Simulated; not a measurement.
# interstitial H in Hf: molecular dynamics

Aim: see whether the interstitial stays in its void or moves on. The start is relaxed first. Runs: 130 steps of 0.5 fs under a Langevin thermostat at 1500 K; 110 steps of 0.75 fs under a Langevin thermostat at 2100 K. The host cell (hcp) has 12 atoms; the extra atom is the last.

Program: an electronic-structure code. Level of theory: DFT LDA, plane waves, PAW, scalar-relativistic, no spin polarisation. These are calculated values, not measurements.

### 1 The starting structure

The cell holds 13 atoms (HHf12): a = 6.400 Å, b = 9.600 Å, c = 5.062 Å, α = 90.00°, β = 90.00°, γ = 120.00°.

Coordinates:

```
CELL_PARAMETERS angstrom
6.40000 0.00000 0.00000
-4.80000 8.31384 0.00000
0.00000 0.00000 5.06240
ATOMIC_POSITIONS crystal
Hf 0.00000 0.00000 0.00000
Hf 0.16667 0.22222 0.50000
Hf 0.00000 0.33333 0.00000
Hf 0.16667 0.55556 0.50000
Hf 0.00000 0.66667 0.00000
Hf 0.16667 0.88889 0.50000
Hf 0.50000 0.00000 0.00000
Hf 0.66667 0.22222 0.50000
Hf 0.50000 0.33333 0.00000
Hf 0.66667 0.55556 0.50000
Hf 0.50000 0.66667 0.00000
Hf 0.66667 0.88889 0.50000
H 0.32742 0.77577 0.76429
```

### 2 Relaxing the start

input.yaml reads:

```yaml
crystal:
  lattice:
    - [6.4, 0.0, 0.0]
    - [-4.8, 8.313844, 0.0]
    - [0.0, 0.0, 5.0624]
  atoms:
    - { symbol: Hf, position: [0.0, 0.0, 0.0] }
    - { symbol: Hf, position: [0.1666667, 0.2222222, 0.5] }
    - { symbol: Hf, position: [0.0, 0.3333333, 0.0] }
    - { symbol: Hf, position: [0.1666667, 0.5555556, 0.5] }
    - { symbol: Hf, position: [0.0, 0.6666667, 0.0] }
    - { symbol: Hf, position: [0.1666667, 0.8888889, 0.5] }
    - { symbol: Hf, position: [0.5, 0.0, 0.0] }
    - { symbol: Hf, position: [0.6666667, 0.2222222, 0.5] }
    - { symbol: Hf, position: [0.5, 0.3333333, 0.0] }
    - { symbol: Hf, position: [0.6666667, 0.5555556, 0.5] }
    - { symbol: Hf, position: [0.5, 0.6666667, 0.0] }
    - { symbol: Hf, position: [0.6666667, 0.8888889, 0.5] }
    - { symbol: H, position: [0.3274202, 0.775768, 0.7642859] }
basis:
  ecutwfc: 420.0
kpoints:
  mp_grid: { grid: [3, 2, 3] }
hamiltonian:
  xc: lda
scf:
  occupations: { method: fermi_dirac, width: 0.05 }
  lower_state_search: "off"
relax:
  f_tol: 0.08
  max_steps: 25
  adjacent_minimum: "off"
output:
  write_density: true
  write_potential: true
  elf: true
  volumetric_format: npy
```

Run with:

```sh
$ dft run input.yaml --threads 4 --pin off --max-ram 10240MiB --backend cpu --events-out ev --progress --plain --runs-dir out
```

The program printed, shortened:

```text
Warning: RAYON_NUM_THREADS=4 ignored (pool sized by the plan → 4); use --threads N
[...]
Pseudopotentials: kind: paw
Pseudopotential: Hf, paw, valence charge 26, recommended cutoff 420 eV (normal), Hf.paw
Pseudopotential: H, paw, valence charge 1, recommended cutoff 420 eV (normal), H.paw
Functional definition: SPW92
[...]
Crystal: 13 atoms, lattice volume = 269.363 Å³
Basis set: ecut = 420 eV, 5259 PW (Γ)
Bands: 188, of which v1, the nominal top of the filled ones, is band 157 counted from 1 (156 counted from 0)
Symmetry: 1 space group operations
Space group: P1 (ITA 1), of the structure as read, at distance tolerance 6.5e-5 Å
k-points: 10 of 18 (time reversal used)
[...]
SCF iter   1: F=—  HF=-185737.603667 eV  |F-HF|=—  |Δ(HF+E_count)|=         —  Δρ=5.33e-3  dr2=8.90e-2  ethr=1.77e-3  ⟨swp⟩=4.7  Hψ=5357  notcnv=0  defer=38
[...]
relax step   1: F+E_penalty+E_count = -185737.58786494 eV  Δ(F+E_penalty+E_count) = +0.000e0 eV  max|allowed force component| = 4.021e-1 eV/Å  Δτ_max = 0.0000 Å  (6 SCF iters, dr2 threshold 1.00e-4 eV, accepted)
[...]
relax step   4: F+E_penalty+E_count = -185737.65402924 eV  Δ(F+E_penalty+E_count) = +1.231e-2 eV  max|allowed force component| = 1.622e-1 eV/Å  Δτ_max = 0.0783 Å  (9 SCF iters, rejected (line search))
[...]
relax step   5: F+E_penalty+E_count = -185737.67269808 eV  Δ(F+E_penalty+E_count) = -6.362e-3 eV  max|allowed force component| = 5.191e-2 eV/Å  Δτ_max = 0.0381 Å  (9 SCF iters, accepted)
NSCF: frozen V_eff on 10 k-points
[...]
SCF converged after 9 iterations
Free energy (F): -185737.672698 eV
[...]
E sigma→0 (E₀):  -185737.610252 eV
Entropy (-TS):   -0.124893 eV (-9.607 meV/atom)
Fermi energy:    19.580022 eV
[...]
--- Forces (eV/Å), atoms counted from 1 ---
  atom   1  Hf    -0.00471501     0.00799867     0.00296862
  atom   2  Hf    -0.00000803     0.01464390    -0.00779797
  atom   3  Hf     0.01739302    -0.00926923     0.01322008
  atom   4  Hf     0.01229346     0.02131375     0.01554790
  atom   5  Hf     0.00485927    -0.01540073     0.00422827
  atom   6  Hf    -0.00293691    -0.01267773     0.01533196
  atom   7  Hf    -0.01075101     0.00444795     0.00644124
  atom   8  Hf    -0.00436658    -0.00364372    -0.01114330
[...]
```

### 3 More of the same log: start relaxed

Output, continued, shortened:

```text
[...]
--- Band table (eV; the first three rows and the last of 10) ---
[...]
--- Relaxed structure (5 steps of the walk, 3 accepted, 0 SCFs on fresh bases) ---
  F+E_penalty+E_count = -185737.67269808 eV   max|allowed force component| = 5.191e-2 eV/Å
  atoms:
    - { symbol: Hf, position: [0.00038424346355084966, 0.0026927470512076094, 0.005794938183074494] }
    - { symbol: Hf, position: [0.16532047044237494, 0.22139225217858904, 0.5010821819871509] }
    - { symbol: Hf, position: [-0.0031218934519083585, 0.33069286175748713, 0.006439584706026522] }
    - { symbol: Hf, position: [0.16309497145207513, 0.5489581926849726, 0.5073156302221062] }
    - { symbol: Hf, position: [-0.008428647898171215, 0.6628463409552491, -0.002072684186153173] }
    - { symbol: Hf, position: [0.15965130582503517, 0.8936148118074839, 0.509202656747078] }
    - { symbol: Hf, position: [0.5020214826120889, 0.005395543642244085, -0.0065508360080756695] }
    - { symbol: Hf, position: [0.6688176814896969, 0.22442930738780859, 0.49529696610969526] }
    - { symbol: Hf, position: [0.5010071126570113, 0.33378740155526243, 0.0018904020064439786] }
    - { symbol: Hf, position: [0.6660151897596105, 0.5532840211952558, 0.4952579681279188] }
    - { symbol: Hf, position: [0.5064106885880131, 0.6621064247029558, -0.00865371989794701] }
    - { symbol: Hf, position: [0.6758359230266305, 0.8933402159250042, 0.5022840177227739] }
    - { symbol: H, position: [0.3304118720339918, 0.7765612791564793, 0.7569987942799081] }
```

Wall time 89 s (4 threads of Arm Neoverse V2, shared host); peak memory 1.6 GiB.

The steps of the relaxation:

```
step  energy from step 1 (eV/cell)  largest force component (eV/Å)
   1                        0.0000                          0.4021
  2x                        0.0964                          1.0146
   3                       -0.0785                          0.1654
  4x                       -0.0662                          0.1622
   5                       -0.0848                          0.0519
```

Step 1 is the start. 2 steps were tried and not accepted (2, 4; marked x where the table lists them).

The atom that moved most is Hf6, by 0.09 Å.

### 4 Run 1

130 steps of 0.5 fs under a Langevin thermostat at 1500 K, from the relaxed start.

input.yaml reads:

```yaml
crystal:
  lattice:
    - [6.4, 0.0, 0.0]
    - [-4.8, 8.313844, 0.0]
    - [0.0, 0.0, 5.0624]
  atoms:
    - { symbol: Hf, position: [0.00038424, 0.00269275, 0.00579494] }
    - { symbol: Hf, position: [0.16532047, 0.22139225, 0.50108218] }
    - { symbol: Hf, position: [-0.00312189, 0.33069286, 0.00643958] }
    - { symbol: Hf, position: [0.16309497, 0.54895819, 0.50731563] }
    - { symbol: Hf, position: [-0.00842865, 0.66284634, -0.00207268] }
    - { symbol: Hf, position: [0.15965131, 0.89361481, 0.50920266] }
    - { symbol: Hf, position: [0.50202148, 0.00539554, -0.00655084] }
    - { symbol: Hf, position: [0.66881768, 0.22442931, 0.49529697] }
    - { symbol: Hf, position: [0.50100711, 0.3337874, 0.0018904] }
    - { symbol: Hf, position: [0.66601519, 0.55328402, 0.49525797] }
    - { symbol: Hf, position: [0.50641069, 0.66210642, -0.00865372] }
    - { symbol: Hf, position: [0.67583592, 0.89334022, 0.50228402] }
    - { symbol: H, position: [0.33041187, 0.77656128, 0.75699879] }
basis:
  ecutwfc: 420.0
kpoints:
  mp_grid: { grid: [3, 2, 3] }
hamiltonian:
  xc: lda
scf:
  occupations: { method: fermi_dirac, width: 0.05 }
  lower_state_search: "off"
md:
  timestep: 0.5
  n_steps: 130
  ensemble: nvt_langevin
  temperature: 1500.0
  initial_velocities: maxwell_boltzmann
  seed: 363079
  friction: 0.05
```

Run with:

```sh
$ dft run input.yaml --threads 4 --pin off --max-ram 10240MiB --backend cpu --events-out ev --progress --plain --runs-dir out
```

The program printed, shortened:

```text
Warning: md: disabling space-group detection — thermal motion breaks the input geometry's symmetry, so no spatial operation reduces the k-mesh or symmetrises the density; time reversal is kept, so that k and −k are solved as one point where they differ and the mesh holds both, and exact [...]
Warning: RAYON_NUM_THREADS=4 ignored (pool sized by the plan → 4); use --threads N
[...]
[... 4 set-up lines as earlier in the session ...]
[...]
Crystal: 13 atoms, lattice volume = 269.363 Å³
Basis set: ecut = 420 eV, 5259 PW (Γ)
Bands: 188, of which v1, the nominal top of the filled ones, is band 157 counted from 1 (156 counted from 0)
[... 1 set-up line as earlier in the session ...]
k-points: 10 of 18 (time reversal used)
[...]
SCF iter   1: F=—  HF=-185737.689848 eV  |F-HF|=—  |Δ(HF+E_count)|=         —  Δρ=5.42e-3  dr2=1.10e-1  ethr=1.77e-3  ⟨swp⟩=4.7  Hψ=5345  notcnv=0  defer=34
[...]
md step     0: t =     0.00 fs  T =  1384.6 K  F+E_penalty+E_count = -185737.67269809 eV  E_kin = 2.326680 eV  (11 SCF iters)
[...]
md step     9: t =     4.50 fs  T =  1381.1 K  F+E_penalty+E_count = -185737.62380801 eV  E_kin = 2.320810 eV  (6 SCF iters)
[...]
md step    18: t =     9.00 fs  T =  1380.3 K  F+E_penalty+E_count = -185737.47961328 eV  E_kin = 2.319371 eV  (5 SCF iters)
[...]
md step    27: t =    13.50 fs  T =  1713.1 K  F+E_penalty+E_count = -185737.37919151 eV  E_kin = 2.878609 eV  (6 SCF iters)
[...]
md step    36: t =    18.00 fs  T =  2019.7 K  F+E_penalty+E_count = -185737.26759340 eV  E_kin = 3.393796 eV  (6 SCF iters)
md step    37: t =    18.50 fs  T =  1804.2 K  F+E_penalty+E_count = -185737.24820232 eV  E_kin = 3.031760 eV  (6 SCF iters)
```

### 5 The log goes on: dynamics from the start

The log, continued, shortened:

```text
md step    38: t =    19.00 fs  T =  1829.2 K  F+E_penalty+E_count = -185737.22737312 eV  E_kin = 3.073675 eV  (6 SCF iters)
[...]
md step    60: t =    30.00 fs  T =  1336.8 K  F+E_penalty+E_count = -185737.05186491 eV  E_kin = 2.246255 eV  (8 SCF iters)
[...]
md step    82: t =    41.00 fs  T =  1232.8 K  F+E_penalty+E_count = -185736.74256394 eV  E_kin = 2.071600 eV  (6 SCF iters)
[...]
md step   104: t =    52.00 fs  T =  1405.8 K  F+E_penalty+E_count = -185736.73613676 eV  E_kin = 2.362318 eV  (6 SCF iters)
[...]
md step   126: t =    63.00 fs  T =  1560.9 K  F+E_penalty+E_count = -185736.31548078 eV  E_k
md step   129: t =    64.50 fs  T =  1330.6 K  F+E_penalty+E_count = -185736.25061092 eV  E_kin = 2.235963 eV  (6 SCF iters)
[...]
md step   130: t =    65.00 fs  T =  1489.6 K  F+E_penalty+E_count = -185736.24900566 eV  E_kin = 2.503051 eV  (8 SCF iters)
SCF converged after 8 iterations
Free energy (F): -185736.249006 eV
[...]
E sigma→0 (E₀):  -185736.182891 eV
Entropy (-TS):   -0.132229 eV (-10.171 meV/atom)
Fermi energy:    19.523241 eV
[...]
--- Forces (eV/Å), atoms counted from 1 ---
  atom   1  Hf     0.72842991     0.04525758    -0.15687390
  atom   2  Hf     1.56236900    -1.28924869     0.39432644
  atom   3  Hf    -0.24305454     0.07080197     1.13006054
  atom   4  Hf     0.10466695     0.77029201    -1.74800318
  atom   5  Hf    -0.27424948     0.35303630     1.56420644
  atom   6  Hf    -0.12039157     1.35906071    -0.80154710
  atom   7  Hf    -0.40600748    -0.08333705     0.23531202
  atom   8  Hf    -0.95488626    -0.07836276    -0.91576629
[...]
--- MD trajectory: 130 steps, t = 0.0 → 65.0 fs ---
  final state: T = 1489.6 K   F+E_penalty+E_count = -185736.24900566 eV   E_kin = 2.503051 eV
```

Run time: 28 min. Hardware: 4 threads of Arm Neoverse V2, shared host; peak memory 1.5 GiB.

### 6 The trajectory

One step in 6; energies are changes from step 0; msd is the mean square displacement from the start, the centre of mass held:

| time (fs) | T (K) | potential energy change (meV/atom) | msd H (Å²) | msd Hf (Å²) |
| --- | --- | --- | --- | --- |
| 0.0 | 1385 | 0.0 | 0.000 | 0.000 |
| 3.0 | 1558 | 1.7 | 0.025 | 0.000 |
| 6.0 | 1234 | 6.2 | 0.076 | 0.001 |
| 9.0 | 1380 | 14.9 | 0.157 | 0.001 |
| 12.0 | 1524 | 21.8 | 0.232 | 0.002 |
| 15.0 | 1582 | 24.6 | 0.279 | 0.004 |
| 18.0 | 2020 | 31.2 | 0.325 | 0.005 |
| 21.0 | 1769 | 40.6 | 0.357 | 0.007 |
| 24.0 | 1752 | 40.2 | 0.269 | 0.009 |
| 27.0 | 1637 | 37.5 | 0.134 | 0.011 |
| 30.0 | 1337 | 47.8 | 0.123 | 0.013 |
| 33.0 | 1345 | 60.0 | 0.203 | 0.015 |
| 36.0 | 1171 | 65.3 | 0.269 | 0.016 |
| 39.0 | 1662 | 73.1 | 0.301 | 0.017 |
| 42.0 | 1251 | 67.3 | 0.260 | 0.018 |
| 45.0 | 1212 | 68.6 | 0.234 | 0.019 |
| 48.0 | 1115 | 78.5 | 0.264 | 0.020 |
| 51.0 | 1319 | 74.9 | 0.178 | 0.022 |
| 54.0 | 1416 | 70.2 | 0.052 | 0.023 |
| 57.0 | 1581 | 73.7 | 0.013 | 0.025 |
| 60.0 | 1345 | 87.4 | 0.089 | 0.027 |
| 63.0 | 1561 | 104.4 | 0.238 | 0.028 |
| 65.0 | 1490 | 109.5 | 0.290 | 0.029 |

time (fs), T (K) and a bar:
```
      0.0       1385 #########
      3.0       1558 ###############
      5.5       1191 ###
      8.5       1271 #####
     11.5       1617 #################
     14.0       1896 ###########################
     17.0       1976 ##############################
     20.0       1804 ########################
     22.5       1576 ################
     25.5       1955 #############################
     28.5       1801 ########################
     31.0       1283 ######
     34.0       1207 ###
     36.5       1438 ###########
     39.5       1660 ###################
     42.5       1294 ######
     45.0       1212 ###
     48.0       1115 
     51.0       1319 #######
     53.5       1417 ###########
     56.5       1455 ############
     59.5       1474 #############
     62.0       1319 #######
     65.0       1490 #############
```

### 7 Frames from the trajectory

Extended XYZ, with forces in eV/Å:

```xyz
13
Lattice="6.400 0.000 0.000 -4.800 8.314 0.000 0.000 0.000 5.062" Properties=species:S:1:pos:R:3:forces:R:3 pbc="T T T" time_fs=8.0 T=1130 dE=0.1521
Hf   -0.002    0.030    0.051   -0.138    0.056   -0.095
Hf   -0.040    1.860    2.552    0.197   -0.064   -0.013
Hf   -1.603    2.765    0.028   -0.084   -0.085    0.201
Hf   -1.587    4.552    2.613   -0.078    0.183   -0.254
Hf   -3.234    5.489   -0.039   -0.068    0.200   -0.025
Hf   -3.276    7.430    2.566   -0.230    0.187   -0.270
Hf    3.184    0.055   -0.033    0.025   -0.114   -0.058
Hf    3.196    1.833    2.532    0.008    0.265   -0.187
Hf    1.613    2.750   -0.009   -0.095    0.139    0.027
Hf    1.618    4.596    2.487   -0.093   -0.065    0.006
Hf    0.058    5.528   -0.066    0.299   -0.239    0.194
Hf    0.062    7.438    2.578   -0.310   -0.056   -0.059
H    -1.806    6.672    3.623    0.568   -0.405    0.533
13
Lattice="6.400 0.000 0.000 -4.800 8.314 0.000 0.000 0.000 5.062" Properties=species:S:1:pos:R:3:forces:R:3 pbc="T T T" time_fs=16.0 T=1721 dE=0.3429
Hf    0.013    0.057    0.096   -0.222   -0.089   -0.356
Hf   -0.069    1.893    2.541    0.383   -0.166    0.128
Hf   -1.609    2.787    0.018   -0.133   -0.290    0.344
Hf   -1.601    4.543    2.653   -0.058    0.386   -0.646
Hf   -3.245    5.472   -0.043   -0.393    0.240    0.134
Hf   -3.288    7.427    2.561    0.296   -0.093    0.100
Hf    3.164    0.054   -0.021    0.250    0.094    0.072
Hf    3.187    1.808    2.566    0.031    0.319   -0.374
Hf    1.627    2.742   -0.028   -0.227    0.266    0.091
Hf    1.627    4.598    2.485   -0.187   -0.152    0.039
Hf    0.033    5.553   -0.081    0.498   -0.393    0.323
Hf    0.069    7.431    2.628   -0.167    0.143   -0.409
H    -1.598    6.550    3.305   -0.071   -0.267    0.555
13
Lattice="6.400 0.000 0.000 -4.800 8.314 0.000 0.000 0.000 5.062" Properties=species:S:1:pos:R:3:forces:R:3 pbc="T T T" time_fs=24.5 T=1753 dE=0.5076
Hf    0.004    0.066    0.133   -0.272   -0.039   -0.434
Hf   -0.097    1.948    2.535    0.537   -0.499    0.185
Hf   -1.615    2.819    0.005   -0.087   -0.511    0.542
Hf   -1.637    4.526    2.691    0.002    0.043   -1.194
Hf   -3.249    5.464   -0.071   -0.415    0.419    0.351
Hf   -3.305    7.409    2.551    0.387   -0.056    0.403
Hf    3.142    0.043    0.004    0.380    0.107    0.154
Hf    3.194    1.780    2.587    0.004    0.233   -0.452
Hf    1.646    2.740   -0.052   -0.351    0.340    0.189
Hf    1.632    4.589    2.492   -0.142   -0.151   -0.147
Hf    0.016    5.586   -0.095    0.331   -0.581    0.433
Hf    0.069    7.412    2.682   -0.012    0.519   -0.716
H    -1.344    6.304    3.488   -0.361    0.176    0.686
13
Lattice="6.400 0.000 0.000 -4.800 8.314 0.000 0.000 0.000 5.062" Properties=species:S:1:pos:R:3:forces:R:3 pbc="T T T" time_fs=32.5 T=1558 dE=0.7638
Hf   -0.032    0.057    0.144   -0.108    0.074   -0.435
Hf   -0.136    1.991    2.514    0.722   -0.769    0.328
Hf   -1.615    2.827   -0.001   -0.074   -0.696    0.721
Hf   -1.657    4.525    2.716    0.106    0.295   -1.157
Hf   -3.245    5.466   -0.108   -0.310    0.521    0.752
Hf   -3.330    7.380    2.562    0.092    0.332    0.211
Hf    3.141    0.016    0.030    0.274   -0.117    0.032
Hf    3.208    1.767    2.612   -0.067    0.194   -0.490
Hf    1.661    2.740   -0.070   -0.443    0.167    0.239
Hf    1.627    4.592    2.497   -0.269   -0.117   -0.228
Hf    0.011    5.587   -0.100    1.511   -1.126    1.521
Hf    0.078    7.390    2.701   -0.307    0.507   -0.553
H    -1.494    6.159    4.138   -1.127    0.735   -0.941
13
Lattice="6.400 0.000 0.000 -4.800 8.314 0.000 0.000 0.000 5.062" Properties=species:S:1:pos:R:3:forces:R:3 pbc="T T T" time_fs=40.5 T=1470 dE=0.9522
Hf   -0.082    0.044    0.151    0.151    0.139   -0.391
Hf   -0.178    2.015    2.475    0.997   -0.891    0.432
Hf   -1.631    2.819   -0.025   -0.074   -0.489    0.792
Hf   -1.674    4.522    2.722    0.095    0.251   -1.479
Hf   -3.256    5.480   -0.139   -1.402   -0.139    1.657
Hf   -3.327    7.368    2.590    0.051    0.495    0.084
Hf    3.155   -0.006    0.048    0.013   -0.161    0.110
Hf    3.228    1.771    2.621   -0.310    0.096   -0.473
Hf    1.660    2.759   -0.062   -0.511   -0.066    0.236
Hf    1.617    4.596    2.528   -0.326   -0.160   -0.559
Hf    0.010    5.579   -0.100    0.269   -0.638    1.006
Hf    0.068    7.366    2.706   -0.087    0.691   -0.757
H    -1.752    6.322    4.376    1.133    0.873   -0.658
13
Lattice="6.400 0.000 0.000 -4.800 8.314 0.000 0.000 0.000 5.062" Properties=species:S:1:pos:R:3:forces:R:3 pbc="T T T" time_fs=49.0 T=1182 dE=1.0265
Hf   -0.123    0.035    0.141    0.571    0.218   -0.210
Hf   -0.202    2.018    2.450    1.228   -0.935    0.399
Hf   -1.637    2.796   -0.054   -0.040   -0.206    0.988
Hf   -1.688    4.518    2.730    0.210    0.199   -1.753
Hf   -3.275    5.491   -0.148   -0.167    0.499    1.357
Hf   -3.319    7.361    2.619    0.123    0.708   -0.170
Hf    3.173   -0.008    0.045   -0.214    0.973    0.769
Hf    3.256    1.775    2.635   -0.598   -0.032   -0.528
Hf    1.655    2.785   -0.068   -0.492   -0.280    0.255
Hf    1.606    4.600    2.578   -0.364   -0.157   -0.888
Hf    0.001    5.555   -0.079    0.409   -0.680    1.139
Hf    0.071    7.346    2.720   -0.402    0.595   -0.485
H    -1.465    6.658    4.283   -0.264   -0.901   -0.874
13
Lattice="6.400 0.000 0.000 -4.800 8.314 0.000 0.000 0.000 5.062" Properties=species:S:1:pos:R:3:forces:R:3 pbc="T T T" time_fs=57.0 T=1581 dE=0.9584
Hf   -0.153    0.036    0.125    0.684    0.101   -0.145
Hf   -0.212    2.039    2.439    1.411   -1.128    0.333
Hf   -1.623    2.786   -0.072   -0.172   -0.223    1.238
Hf   -1.690    4.505    2.748    0.152    0.596   -1.775
Hf   -3.276    5.494   -0.142   -0.359    0.418    1.528
Hf   -3.306    7.357    2.640    0.376    0.817   -0.186
Hf    3.197    0.009    0.043   -0.249    0.054    0.139
Hf    3.277    1.784    2.659   -0.736   -0.071   -0.746
Hf    1.638    2.807   -0.088   -0.367   -0.476    0.424
Hf    1.624    4.610    2.629   -0.437   -0.252   -1.234
Hf   -0.007    5.523   -0.054    0.318   -0.255    0.810
Hf    0.097    7.325    2.720   -0.556    0.606   -0.556
H    -1.609    6.535    3.802   -0.064   -0.187    0.171
13
Lattice="6.400 0.000 0.000 -4.800 8.314 0.000 0.000 0.000 5.062" Properties=species:S:1:pos:R:3:forces:R:3 pbc="T T T" time_fs=65.0 T=1490 dE=1.4237
Hf   -0.167    0.034    0.120    0.728    0.045   -0.157
Hf   -0.223    2.067    2.411    1.562   -1.289    0.394
Hf   -1.622    2.755   -0.079   -0.243    0.071    1.130
Hf   -1.706    4.501    2.744    0.105    0.770   -1.748
Hf   -3.287    5.514   -0.134   -0.274    0.353    1.564
Hf   -3.307    7.348    2.661   -0.120    1.359   -0.801
Hf    3.217    0.056    0.058   -0.406   -0.083    0.235
Hf    3.293    1.784    2.679   -0.955   -0.078   -0.916
Hf    1.623    2.832   -0.085   -0.201   -0.675    0.611
Hf    1.642    4.592    2.673   -0.645   -0.202   -1.615
Hf   -0.010    5.498   -0.048    0.497   -0.110    0.839
Hf    0.113    7.319    2.692   -1.015    0.402   -0.328
H    -1.803    6.489    3.356    0.967   -0.563    0.791
```

Reading of run 1. Against a set 1500 K the second half averages 1383 K with a spread of 167 K (in equilibrium 13 atoms would scatter by about 340 K, over a far longer run). The interstitial H13 strays up to 0.60 Å from where this run began and ends 0.54 Å from it (the host's drift taken out), so it has kept its site.

(Part 1 of 2 ends here.)
